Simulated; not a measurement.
**A Sn vacancy in zincblende SnC, 63 atoms, charge −4**

Wanted: path and barrier of the jump (PBEsol and HSE06).

All numbers are computed with an electronic-structure code (PAW, plane waves).

## (1) Starting point

63 atoms (31 Sn, 32 C); a = 10.068 Å, b = 10.068 Å, c = 10.068 Å, α = 90.00°, β = 90.00°, γ = 90.00°. All atoms were shaken off their sites by about 0.02 Å along each axis; atoms next to an added one may be pushed further to make room. Defect site 1: (0.500, 0.500, 0.500).

Steps to follow: (2) PBEsol relaxation at the single k point (¼, ¼, ¼), on 1 × NVIDIA GB200 with 8 threads of Arm Neoverse-V2; (3) HSE06 single point at the single k point (¼, ¼, ¼), on 1 × NVIDIA GB200 with 8 threads of Arm Neoverse-V2; (4) PBEsol band at the single k point (¼, ¼, ¼), on 1 × NVIDIA GB200 with 8 threads of Arm Neoverse-V2; (5) HSE06 single point at the single k point (¼, ¼, ¼), on 1 × NVIDIA GB200 with 8 threads of Arm Neoverse-V2.

## (2) Relaxation of the positions (PBEsol)

Contents of in.yaml:

```yaml
crystal:
  lattice:
    - [10.067962, 0.000000, 0.000000]
    - [0.000000, 10.067962, 0.000000]
    - [0.000000, 0.000000, 10.067962]
  atoms:
    - { symbol: Sn, position: [0.998907, 0.997857, 0.999091] }
    - { symbol: Sn, position: [0.001752, 0.004407, 0.503226] }
    - { symbol: Sn, position: [0.001892, 0.497370, 0.997530] }
    - { symbol: Sn, position: [0.000486, 0.499282, 0.499923] }
    - { symbol: Sn, position: [0.500530, 0.999398, 0.000449] }
    - { symbol: Sn, position: [0.500989, 0.998264, 0.499409] }
    - { symbol: Sn, position: [0.498330, 0.502094, 0.001130] }
    - { symbol: Sn, position: [0.249159, 0.253273, 0.000793] }
    - { symbol: Sn, position: [0.249614, 0.249876, 0.502344] }
    - { symbol: Sn, position: [0.252350, 0.752710, 0.999861] }
    - { symbol: Sn, position: [0.252464, 0.747862, 0.497227] }
    - { symbol: Sn, position: [0.747448, 0.252829, 0.000936] }
    - { symbol: Sn, position: [0.751940, 0.251941, 0.499541] }
    - { symbol: Sn, position: [0.746821, 0.750427, 0.003531] }
    - { symbol: Sn, position: [0.751779, 0.751031, 0.497069] }
    - { symbol: Sn, position: [0.247391, 0.996242, 0.250092] }
    - { symbol: Sn, position: [0.248038, 0.999359, 0.746894] }
    - { symbol: Sn, position: [0.249710, 0.497771, 0.250325] }
    - { symbol: Sn, position: [0.250437, 0.496881, 0.749397] }
    - { symbol: Sn, position: [0.749487, 0.997604, 0.250848] }
    - { symbol: Sn, position: [0.747906, 0.000164, 0.745387] }
    - { symbol: Sn, position: [0.750640, 0.499995, 0.248350] }
    - { symbol: Sn, position: [0.747742, 0.502062, 0.748688] }
    - { symbol: Sn, position: [0.003218, 0.249986, 0.250397] }
    - { symbol: Sn, position: [0.002434, 0.244812, 0.747838] }
    - { symbol: Sn, position: [0.000465, 0.748546, 0.250866] }
    - { symbol: Sn, position: [0.998710, 0.746288, 0.750629] }
    - { symbol: Sn, position: [0.502684, 0.252055, 0.251051] }
    - { symbol: Sn, position: [0.497650, 0.249495, 0.752043] }
    - { symbol: Sn, position: [0.501058, 0.747398, 0.249082] }
    - { symbol: Sn, position: [0.499503, 0.746130, 0.751477] }
    - { symbol: C, position: [0.124000, 0.123031, 0.122321] }
    - { symbol: C, position: [0.126376, 0.129192, 0.624346] }
    - { symbol: C, position: [0.125261, 0.624709, 0.124844] }
    - { symbol: C, position: [0.125046, 0.629377, 0.623054] }
    - { symbol: C, position: [0.625017, 0.127561, 0.123349] }
    - { symbol: C, position: [0.625517, 0.125853, 0.621149] }
    - { symbol: C, position: [0.623768, 0.626915, 0.127303] }
    - { symbol: C, position: [0.620631, 0.626401, 0.622448] }
    - { symbol: C, position: [0.374399, 0.375535, 0.126343] }
    - { symbol: C, position: [0.374441, 0.373225, 0.623314] }
    - { symbol: C, position: [0.375638, 0.871861, 0.122957] }
    - { symbol: C, position: [0.373537, 0.873140, 0.626527] }
    - { symbol: C, position: [0.875611, 0.371341, 0.126283] }
    - { symbol: C, position: [0.879600, 0.375754, 0.625445] }
    - { symbol: C, position: [0.876433, 0.870606, 0.123261] }
    - { symbol: C, position: [0.876189, 0.873756, 0.624426] }
    - { symbol: C, position: [0.373089, 0.126491, 0.375281] }
    - { symbol: C, position: [0.372012, 0.126644, 0.879032] }
    - { symbol: C, position: [0.377910, 0.625024, 0.377222] }
    - { symbol: C, position: [0.376835, 0.626193, 0.874810] }
    - { symbol: C, position: [0.873388, 0.121249, 0.373509] }
    - { symbol: C, position: [0.874661, 0.123069, 0.881664] }
    - { symbol: C, position: [0.874210, 0.623911, 0.372724] }
    - { symbol: C, position: [0.872207, 0.622326, 0.875659] }
    - { symbol: C, position: [0.123455, 0.375338, 0.375060] }
    - { symbol: C, position: [0.124257, 0.373493, 0.873603] }
    - { symbol: C, position: [0.122613, 0.871379, 0.377560] }
    - { symbol: C, position: [0.122621, 0.874791, 0.873736] }
    - { symbol: C, position: [0.623662, 0.372577, 0.374941] }
    - { symbol: C, position: [0.625100, 0.378042, 0.873656] }
    - { symbol: C, position: [0.628470, 0.875382, 0.372983] }
    - { symbol: C, position: [0.623061, 0.875462, 0.875470] }
  symmetry: { detect: false }
kpoints:
  mp_grid: { grid: [1, 1, 1], shift: [0.25, 0.25, 0.25] }
hamiltonian:
  xc: pbesol
total_charge: -4
scf:
  occupations: { method: fermi_dirac, width: 0.01 }
relax:
  f_tol: 0.03
  max_steps: 80
  escape_saddle: false
  adjacent_minimum: "off"
output:
  forces: true
  eigenvalues: true
  populations: true
  charged_corrections: { epsilon: 9 }
```

Command:

```bash
> dft run in.yaml --threads 8 --pin off --max-ram 118750MiB --runs-dir r --events-out ev --progress --plain --backend cuda --devices 0, --max-vram 170GiB
```

The log of this run was not kept. Its report gave:

```csv
item,value
plane waves,20005
k points,1
bands,346
electrons,566
SCF iterations of the last step,6
free energy (eV),-192236.9008
E at zero smearing (eV),-192236.9008
Fermi energy (eV),11.818
largest force (eV/Å),0.035 on atom 37
monopole term (eV),3.607
```

It took 3.7 s on 1 × NVIDIA GB200 with 8 threads of Arm Neoverse-V2, shared host; peak host memory 1.9 GiB.

Recorded steps of the relaxation:

```csv
accepted step,energy change (eV),largest force component (eV/Å),SCF cycles
1,0.000,1.450,7
2,-0.615,0.963,6
3,-1.283,0.240,6
4,-1.316,0.109,6
5,-1.324,0.025,6
```

Largest shifts, less the median shift:

```csv
atom,shift (Å),dx,dy,dz
Sn15,0.117,-0.075,-0.070,0.056
Sn18,0.095,0.053,0.060,0.051
Sn22,0.087,-0.051,-0.038,0.059
Sn31,0.079,0.030,-0.021,-0.070
Sn29,0.077,-0.012,0.043,-0.063
Sn9,0.076,0.055,0.050,0.017
C53,0.075,-0.003,0.012,-0.074
Sn13,0.073,-0.064,0.019,-0.030
```

Neighbours of the vacant site, before and after:

```csv
atom,before (Å),after (Å),own shift (Å)
C39,2.148,2.194,0.065
C50,2.150,2.218,0.070
C41,2.184,2.223,0.052
C60,2.187,2.224,0.051
Sn31,3.543,3.478,0.080
Sn15,3.580,3.478,0.115
Sn23,3.534,3.480,0.055
Sn18,3.559,3.486,0.095
```

Top filled level 11.278 eV, lowest empty level 12.354 eV: 1.08 eV apart at the single k point (¼, ¼, ¼). This point lies off Γ, so the spacing can exceed the gap by much.

## (3) HSE06 on the final geometry

Contents of in.yaml:

```yaml
crystal:
  lattice:
    - [10.067962, 0.000000, 0.000000]
    - [0.000000, 10.067962, 0.000000]
    - [0.000000, 0.000000, 10.067962]
  atoms:
    - { symbol: Sn, position: [0.999839, 0.999715, 0.999928] }
    - { symbol: Sn, position: [0.999780, 0.999207, 0.500311] }
    - { symbol: Sn, position: [0.999708, 0.500158, 0.999632] }
    - { symbol: Sn, position: [0.999841, 0.499504, 0.499820] }
    - { symbol: Sn, position: [0.500305, 0.999420, 0.999682] }
    - { symbol: Sn, position: [0.499874, 0.999654, 0.499830] }
    - { symbol: Sn, position: [0.499868, 0.499497, 0.999885] }
    - { symbol: Sn, position: [0.251056, 0.250755, 0.999596] }
    - { symbol: Sn, position: [0.255161, 0.254871, 0.503939] }
    - { symbol: Sn, position: [0.250407, 0.749072, 0.000825] }
    - { symbol: Sn, position: [0.254126, 0.745454, 0.496539] }
    - { symbol: Sn, position: [0.749391, 0.250143, 0.000921] }
    - { symbol: Sn, position: [0.745683, 0.253813, 0.496446] }
    - { symbol: Sn, position: [0.748954, 0.748606, 0.998329] }
    - { symbol: Sn, position: [0.744418, 0.744133, 0.502521] }
    - { symbol: Sn, position: [0.251071, 0.999372, 0.250887] }
    - { symbol: Sn, position: [0.250458, 0.000704, 0.749241] }
    - { symbol: Sn, position: [0.255094, 0.503741, 0.255239] }
    - { symbol: Sn, position: [0.254152, 0.496265, 0.745693] }
    - { symbol: Sn, position: [0.749331, 0.000675, 0.250517] }
    - { symbol: Sn, position: [0.748836, 0.997946, 0.749000] }
    - { symbol: Sn, position: [0.745642, 0.496273, 0.254094] }
    - { symbol: Sn, position: [0.744475, 0.502196, 0.744364] }
    - { symbol: Sn, position: [0.999540, 0.250723, 0.250973] }
    - { symbol: Sn, position: [0.000971, 0.250255, 0.749327] }
    - { symbol: Sn, position: [0.000855, 0.748997, 0.250474] }
    - { symbol: Sn, position: [0.998315, 0.748645, 0.748910] }
    - { symbol: Sn, position: [0.503900, 0.254905, 0.255175] }
    - { symbol: Sn, position: [0.496539, 0.253801, 0.745690] }
    - { symbol: Sn, position: [0.496473, 0.745464, 0.254138] }
    - { symbol: Sn, position: [0.502539, 0.744113, 0.744402] }
    - { symbol: C, position: [0.125164, 0.124955, 0.125157] }
    - { symbol: C, position: [0.123968, 0.123807, 0.623793] }
    - { symbol: C, position: [0.124001, 0.623608, 0.124007] }
    - { symbol: C, position: [0.124973, 0.624877, 0.625151] }
    - { symbol: C, position: [0.623796, 0.123702, 0.124003] }
    - { symbol: C, position: [0.625194, 0.124673, 0.625233] }
    - { symbol: C, position: [0.625124, 0.624954, 0.125043] }
    - { symbol: C, position: [0.626016, 0.625606, 0.625890] }
    - { symbol: C, position: [0.374816, 0.374696, 0.125883] }
    - { symbol: C, position: [0.373057, 0.372778, 0.628244] }
    - { symbol: C, position: [0.375816, 0.875921, 0.123855] }
    - { symbol: C, position: [0.374097, 0.874492, 0.625050] }
    - { symbol: C, position: [0.876280, 0.375688, 0.123855] }
    - { symbol: C, position: [0.874729, 0.373775, 0.625115] }
    - { symbol: C, position: [0.874386, 0.874120, 0.124527] }
    - { symbol: C, position: [0.874554, 0.874272, 0.623236] }
    - { symbol: C, position: [0.374866, 0.125514, 0.374946] }
    - { symbol: C, position: [0.375894, 0.123646, 0.876163] }
    - { symbol: C, position: [0.373090, 0.627926, 0.373180] }
    - { symbol: C, position: [0.374081, 0.624817, 0.874705] }
    - { symbol: C, position: [0.876323, 0.123600, 0.375909] }
    - { symbol: C, position: [0.874449, 0.124272, 0.874230] }
    - { symbol: C, position: [0.874652, 0.624778, 0.374105] }
    - { symbol: C, position: [0.874653, 0.622850, 0.874535] }
    - { symbol: C, position: [0.125769, 0.374586, 0.374912] }
    - { symbol: C, position: [0.123964, 0.375634, 0.876252] }
    - { symbol: C, position: [0.124074, 0.875905, 0.375606] }
    - { symbol: C, position: [0.124459, 0.874239, 0.874380] }
    - { symbol: C, position: [0.628294, 0.372768, 0.372891] }
    - { symbol: C, position: [0.625196, 0.373783, 0.874663] }
    - { symbol: C, position: [0.625139, 0.874455, 0.374127] }
    - { symbol: C, position: [0.623074, 0.874263, 0.874732] }
  symmetry: { detect: false }
kpoints:
  mp_grid: { grid: [1, 1, 1], shift: [0.25, 0.25, 0.25] }
hamiltonian:
  xc: hse06
total_charge: -4
scf:
  occupations: { method: fermi_dirac, width: 0.01 }
output:
  forces: true
  eigenvalues: true
  populations: true
  charged_corrections: { epsilon: 9 }
  eigenstates: { kpoints: [[0.25, 0.25, 0.25]], e_range: [-6.0, 6.0], localisation: true }
```

Command:

```bash
> dft run in.yaml --threads 8 --pin off --max-ram 118750MiB --runs-dir r --events-out ev --progress --plain --backend cuda --devices 0, --max-vram 170GiB
```

Only the run's report was kept, not its log:

```csv
item,value
plane waves,20005
k points,1
bands,346
electrons,566
SCF iterations,21
outer exchange loops,2
free energy (eV),-194806.9811
E at zero smearing (eV),-194806.9811
Fermi energy (eV),11.856
largest force (eV/Å),0.229 on atom 50
monopole term (eV),3.607
```

It took 17 s on 1 × NVIDIA GB200 with 8 threads of Arm Neoverse-V2, shared host; peak host memory 3.6 GiB.

Spacing of the frontier levels at the single k point (¼, ¼, ¼): 1.90 eV (10.906 to 12.806 eV). This point lies off Γ, so the spacing can exceed the gap by much.

The states next to the gap (eigenstates.tsv), from the top filled level:

```csv
level (eV),spin,filling,atoms sharing it,main element,its share,largest atom
-0.39,both,2.00,3.4,C,0.80,C39 (0.53)
0.00,both,2.00,5.8,C,0.85,C60 (0.38)
0.00,both,2.00,5.8,C,0.85,C41 (0.30)
1.90,both,0.00,57.7,Sn,0.59,–
1.90,both,0.00,57.7,Sn,0.59,–
1.92,both,0.00,57.9,Sn,0.58,–
1.98,both,0.00,57.3,C,0.58,–
```

On these atoms HSE06 leaves forces up to 0.23 eV/Å (on C50), as they were relaxed at another level of theory (and may have been on other k points).

(Part 1 of 3 ends here.)
